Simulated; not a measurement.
Crystal: Ba2Tl5V3O12.

```
CELL_PARAMETERS angstrom
6.54548 0.00000 0.00000
0.00000 6.54548 0.00000
0.00000 0.00000 13.57484
ATOMIC_POSITIONS crystal
Ba 0.50000 0.00000 0.56322
Ba 0.00000 0.50000 0.43678
V 0.00000 0.00000 0.50000
V 0.00000 0.00000 0.00000
V 0.50000 0.50000 0.50000
Tl 0.50000 0.00000 0.02980
Tl 0.00000 0.50000 0.68840
Tl 0.00000 0.50000 0.97020
Tl 0.50000 0.00000 0.31160
Tl 0.50000 0.50000 0.00000
O 0.81622 0.88853 0.42632
O 0.88853 0.18378 0.57368
O 0.11147 0.81622 0.57368
O 0.18378 0.11147 0.42632
O 0.82276 0.85849 0.93300
O 0.85849 0.17724 0.06700
O 0.14151 0.82276 0.06700
O 0.17724 0.14151 0.93300
O 0.68323 0.61113 0.57410
O 0.61113 0.31677 0.42590
O 0.38887 0.68323 0.42590
O 0.31677 0.38887 0.57410
```

The cell was built by a generator and needn't be a form met in nature.

* Program: an electronic-structure code
* Task: relaxation of cell and atoms
* Functional: r2SCAN
* Dispersion: rVV10
* Potentials or basis: built-in PAW
* Cutoff: 500 eV (not typed: the program's choice for these potentials)
* k mesh: 3 × 3 × 2
* Occupations: fermi-dirac, width 0.05 eV
* Spin: collinear spin, ferromagnetic start
* Starting moments: [0.0, 0.0, 2.0, 2.0, 2.0, 0.0, 0.0, 0.0, 0.0, 0.0, 0.0, 0.0, 0.0, 0.0, 0.0, 0.0, 0.0, 0.0, 0.0, 0.0, 0.0, 0.0] μB

At the start: volume 26.44 Å³/atom.

Problem. Where does the relaxation end?

Solution. It ends after 14 steps and the volume is 20.17 Å³/atom (-23.7 %); space group P-4 (No. 81, to 0.05 Å); moment 0.00 μB per cell.

The path:
```tsv
step	energy change (eV)	largest force (eV/Å)	volume (Å³)
1	0.0000	0.4205	581.59
2	-0.0315	0.7302	522.02
3	-0.2464	0.4101	532.59
4	-0.2819	0.2168	533.53
5	-0.3951	0.0936	503.92
6	-0.4801	0.1190	485.76
7	-0.5666	0.2491	461.16
8	-0.6366	0.2175	453.64
9	-0.6844	0.2135	443.13
10	-0.6831	0.3565	450.23
11	-0.7114	0.1310	436.32
12	-0.7189	0.0705	442.53
13	-0.7220	0.0113	443.80
14	-0.6907	0.0147	443.80
```

Final structure:
```
Ba V Tl O
1.0
     6.46472    0.00000    0.00000
     0.00000    6.46472    0.00000
     0.00000    0.00000   10.61915
Ba V Tl O
2 3 5 12
Cartesian
  3.2324 0.0000 6.1900
  0.0000 3.2324 4.4292
  0.0000 0.0000 5.3096
  0.0000 0.0000 0.0000
  3.2324 3.2324 5.3096
  3.2324 0.0000 -0.4895
  0.0000 3.2324 7.7898
  0.0000 3.2324 11.1086
  3.2324 0.0000 2.8294
  3.2324 3.2324 0.0000
  5.2680 5.7327 4.3261
  5.7327 1.1967 6.2930
  0.7320 5.2680 6.2930
  1.1967 0.7320 4.3261
  5.5285 5.3126 9.7413
  5.3126 0.9362 0.8778
  1.1521 5.5285 0.8778
  0.9362 1.1521 9.7413
  4.4227 3.9481 6.3114
  3.9481 2.0420 4.3078
  2.5166 4.4227 4.3078
  2.0420 2.5166 6.3114
```

Caveat: the magnetic or orbital state may not be the lowest; the volume moved by over 15 %; the plane-wave basis is chosen anew once the cell has moved, so the energies of steps on either side of that aren't comparable; the PAW data sets come from PBE, with cores solved anew for the run's functional, which leaves a small shift of forces and pressure; the starting moments weren't kept.

Run time: the run behind this (22 atoms in its input) took 11 min of wall time on 8 threads of Arm Neoverse V2, with a peak memory of 4.1 GiB. Launch command: `dft run input.yaml --threads 8 --pin off --max-ram 20480MiB --backend cpu --events-out ev --progress --plain --runs-dir out`. The host was shared, so the time is rough. The program was a development build.
